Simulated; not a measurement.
**La2TaO2: a trial structure relaxed**

Where does this trial cell of La2TaO2 go when cell and atoms are let free?

Method: DFT PBE, scalar-relativistic, plane waves, PAW.

**1. The structure to begin with**

The structure is trigonal, space group P-3m1 (No. 164). The conventional cell has a = 3.893 Å, b = 3.893 Å, c = 6.462 Å, α = 90.00°, β = 90.00°, γ = 120.00°. La (site symmetry 3m) is surrounded by 4 O at 2.33 to 2.43 Å and 3 La at 2.65 Å. Ta (site symmetry -3m) has 6 O at 2.76 Å in its first shell of neighbours. O (site symmetry 3m) has 4 La at 2.33 to 2.43 Å and 3 Ta at 2.76 Å in its first shell of neighbours.

As a file:

```cif
data_structure
_symmetry_space_group_name_H-M 'P-3m1'
_symmetry_Int_Tables_number 164
_cell_length_a 3.8930
_cell_length_b 3.8930
_cell_length_c 6.4615
_cell_angle_alpha 90.000
_cell_angle_beta 90.000
_cell_angle_gamma 120.000
_cell_volume 84.81
loop_
_atom_site_label
_atom_site_type_symbol
_atom_site_symmetry_multiplicity
_atom_site_Wyckoff_symbol
_atom_site_fract_x
_atom_site_fract_y
_atom_site_fract_z
_atom_site_occupancy
La1 La 2 d 0.66667 0.33333 0.39100 1
Ta1 Ta 1 a 0.00000 0.00000 0.00000 1
O1 O 2 d 0.33333 0.66667 0.24900 1
```

The cell is invented: species swapped into a database cell of Li2MnO2 (P-3m1, No. 164), with La on the Li sites and Ta on the Mn sites. Lengths come from tabulated atomic sizes and are only a guess.

**2. A first look at the guess**

Input file input.yaml:

```yaml
crystal:
  lattice:
    - [3.89300675, 0.0, 0.0]
    - [-1.94650338, 3.37144275, 0.0]
    - [0.0, 0.0, 6.46153841]
  atoms:
    - { symbol: La, position: [0.66666667, 0.33333333, 0.391] }
    - { symbol: La, position: [0.33333333, 0.66666667, 0.609] }
    - { symbol: Ta, position: [0.0, 0.0, 0.0] }
    - { symbol: O, position: [0.33333333, 0.66666667, 0.249] }
    - { symbol: O, position: [0.66666667, 0.33333333, 0.751] }
basis:
  ecutwfc: 420
kpoints:
  mp_grid: { grid: [6, 6, 4] }
hamiltonian:
  xc: pbe
scf:
  occupations: { method: gaussian, width: 0.1 }
  lower_state_search: "off"
output:
  forces: true
  stress: true
  eigenvalues: true
```

Launch:

```sh
dft run input.yaml --threads 1 --pin off --max-ram 2560MiB --backend cpu --events-out ev --progress --plain --runs-dir out
```

What it wrote (excerpt; [...] marks lines left out):

```text
[...]
SCF converged after 7 iterations
Free energy (F): -23563.065462 eV
[...]
E sigma→0 (E₀):  -23563.051247 eV
Entropy (-TS):   -0.028429 eV (-5.686 meV/atom)
Fermi energy:    15.615226 eV
[...]
--- Forces (eV/Å), atoms counted from 1 ---
  atom   1  La    -0.00000000     0.00000000    -7.19642820
  atom   2  La     0.00000000    -0.00000000     7.19642820
  atom   3  Ta    -0.00000000    -0.00000000     0.00000000
  atom   4  O     -0.00000000    -0.00000000    -1.53128644
  atom   5  O      0.00000000     0.00000000     1.53128644
[...]
--- Stress (GPa, compression-positive) ---
       19.359536       0.000000       0.000000
       -0.000000      19.359536      -0.000000
        0.000000      -0.000000      21.962110
  P = ⅓ Tr σ = 20.2271 GPa (202.271 kbar)
--- Band table (eV; the first three rows and the last of 24) ---
[...]
```

Wall time 6 s (1 thread of AMD EPYC (Zen 3), shared host); peak memory 0.41 GiB.

The probe gives pressure 20.2 GPa, largest force 7.20 eV/Å, gap on this mesh none (metal). A cheap, loose relaxation comes first.

**3. Spin check on a coarse mesh**

input.yaml: that of step 2 with these lines changed.

```diff
@@ -8,3 +8,3 @@
     - { symbol: La, position: [0.33333333, 0.66666667, 0.609] }
-    - { symbol: Ta, position: [0.0, 0.0, 0.0] }
+    - { symbol: Ta, position: [0.0, 0.0, 0.0], spin: 1.0 }
     - { symbol: O, position: [0.33333333, 0.66666667, 0.249] }
@@ -24 +24,4 @@
   eigenvalues: true
+  populations: true
+magnetization:
+  spin_polarized: true
```

Launch:

```sh
dft run input.yaml --threads 1 --pin off --max-ram 2560MiB --backend cpu --events-out ev --progress --plain --runs-dir out
```

What it wrote (excerpt; [...] marks lines left out):

```text
[...]
SCF converged after 23 iterations
Magnetization: 0.1063 μB (23.5531 up, 23.4469 down)
Absolute magnetization: 0.1065 μB (∫|ρ↑−ρ↓|, with the PAW one-centre terms)
Spin contamination: 0.0006 ħ² per cell (⟨S²⟩ above its minimum at these occupations)
[...]
        0.000000      19.359227      -0.000000
        0.000000      -0.000000      21.965669
  P = ⅓ Tr σ = 20.2280 GPa (202.280 kbar)
--- Band table (eV; the first three rows and the last of 48) ---
[...]
--- Löwdin populations: 5 sites ---
  site symbol       q [e]    m [muB]
     0     La     10.8232     0.0117
     1     La     10.8232     0.0117
     2     Ta     12.3051     0.0721
     3      O      6.4531     0.0050
     4      O      6.4531     0.0050
  spilling = 0.003030 (of n_electrons = 47.000000)
```

Run time: 49 s. Hardware: 1 thread of AMD EPYC (Zen 3), shared host; peak memory 0.46 GiB.

Site by site:

| atom | moment in the atom's sphere (μB) | Löwdin electrons |
| --- | --- | --- |
| La1 | 0.00 | 10.82 |
| La2 | 0.00 | 10.82 |
| Ta3 | 0.05 | 12.31 |
| O4 | 0.01 | 6.45 |
| O5 | 0.01 | 6.45 |

The same cell is solved with trial moments on Ta. The largest site moment that stays is 0.05 μB and the cell's total 0.11 μB. The workflow keeps spin only above 0.25 μB on a site, so the next run goes without spin.

[end of part 1 of 4]
